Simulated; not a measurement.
# K2ZrO2: what a guessed cell relaxes into, part 3 of 3

The task: take a trial cell of K2ZrO2 to zero force and stress.

DFT PBE, scalar-relativistic, plane waves, PAW. Earlier steps stand in the parts before.

**6. Changing settings: occupations.method tetrahedron, width left out**

input.yaml

```yaml
crystal:
  lattice:
    - [3.3527715352, 0.0, 0.0]
    - [-1.6763857676, 2.9035853225, 0.0]
    - [0.0, 0.0, 10.2363684454]
  atoms:
    - { symbol: K, position: [0.6666666667, 0.3333333333, 0.2983938006] }
    - { symbol: K, position: [0.3333333333, 0.6666666667, 0.7016061994] }
    - { symbol: Zr, position: [0.0, 0.0, 0.0] }
    - { symbol: O, position: [0.3333333333, 0.6666666667, 0.1143327766] }
    - { symbol: O, position: [0.6666666667, 0.3333333333, 0.8856672234] }
basis:
  ecutwfc: 420
kpoints:
  mp_grid: { grid: [12, 12, 4] }
hamiltonian:
  xc: pbe
scf:
  occupations: { method: tetrahedron }
output:
  forces: true
  eigenvalues: true
  stress: true
```

Launch:

```console
> dft run input.yaml --threads 1 --pin off --max-ram 2560MiB --backend cpu --events-out ev --progress --plain --runs-dir out
```

What it wrote, shortened:

```text
Warning: output.forces, output.stress, relax.cell or npt_langevin: where a Kohn–Sham band that disperses or a degenerate level is filled in part under the method tetrahedron, the forces or the stress that this run publishes need not agree with its energy (scf.occupations.method in the [...]
Warning: RAYON_NUM_THREADS=1 ignored (pool sized by the plan → 1); use --threads N
[...]
Pseudopotentials: kind: paw
Pseudopotential: K, paw, valence charge 9, recommended cutoff 420 eV (normal), K.paw
Pseudopotential: Zr, paw, valence charge 12, recommended cutoff 420 eV (normal), Zr.paw
[...]
Fermi energy:    9.481148 eV
[...]
--- Forces (eV/Å), atoms counted from 1 ---
  atom   1  K      0.00000000     0.00000000     0.00189323
  atom   2  K      0.00000000    -0.00000000    -0.00189323
  atom   3  Zr     0.00000000    -0.00000000     0.00000000
  atom   4  O     -0.00000000    -0.00000000     0.00198466
  atom   5  O      0.00000000     0.00000000    -0.00198466
[...]
--- Stress (GPa, compression-positive) ---
       -0.027887       0.000000       0.000000
        0.000000      -0.027887      -0.000000
        0.000000      -0.000000      -0.000586
  P = ⅓ Tr σ = -0.0188 GPa (-0.188 kbar)
--- Band table (eV; the first three rows and the last of 69) ---
[... band rows left out ...]
[...]
```

It took 9.8 s on 1 thread of Intel Xeon Platinum 8259CL at 2.50GHz (Skylake/Cascade Lake), shared host; peak memory 0.5 GiB.

| run | ending | energy change | pressure (GPa) | gap (eV) | force (eV/Å) | cycles | time |
| --- | --- | --- | --- | --- | --- | --- | --- |
| step 5 | converged | 0 | 0.0 | 0.00 | 0.00 | - | 53 s |
| variant | converged | +1.3 meV/atom (σ→0) | 0.0 | 0.00 | 0.00 | 11 | 9.8 s |

Changing the smearing moves the energy by +1.3 meV/atom (σ→0 values).

**7. Summary of results**

This closing draws on all 3 parts. Changes of volume or cell count from the first structure of part 1.

```
                                                              quantity                                                                        value
                                symmetry at the end (tolerance 0.05 Å)                                                  space group P-3m1 (No. 164)
                                                     conventional cell  a = 3.353 Å, b = 3.353 Å, c = 10.236 Å, α = 90.00°, β = 90.00°, γ = 120.00°
                                                                volume                                                                19.93 Å³/atom
energy over the elements (uncorrected; H, N, O, F and Cl as molecules)                                                                -1.75 eV/atom
                                                       gap on the mesh                                                                 none (metal)
```

In words: The space group P-3m1 (No. 164) is kept, and the volume per atom grows by 5.8 % from the first guess. It lies below the elements, which doesn't yet make it stable: competing phases were not computed in this session. No finished test with a distortion of lower symmetry is shown, so the end may be a saddle point. Other magnetic orders were not searched.
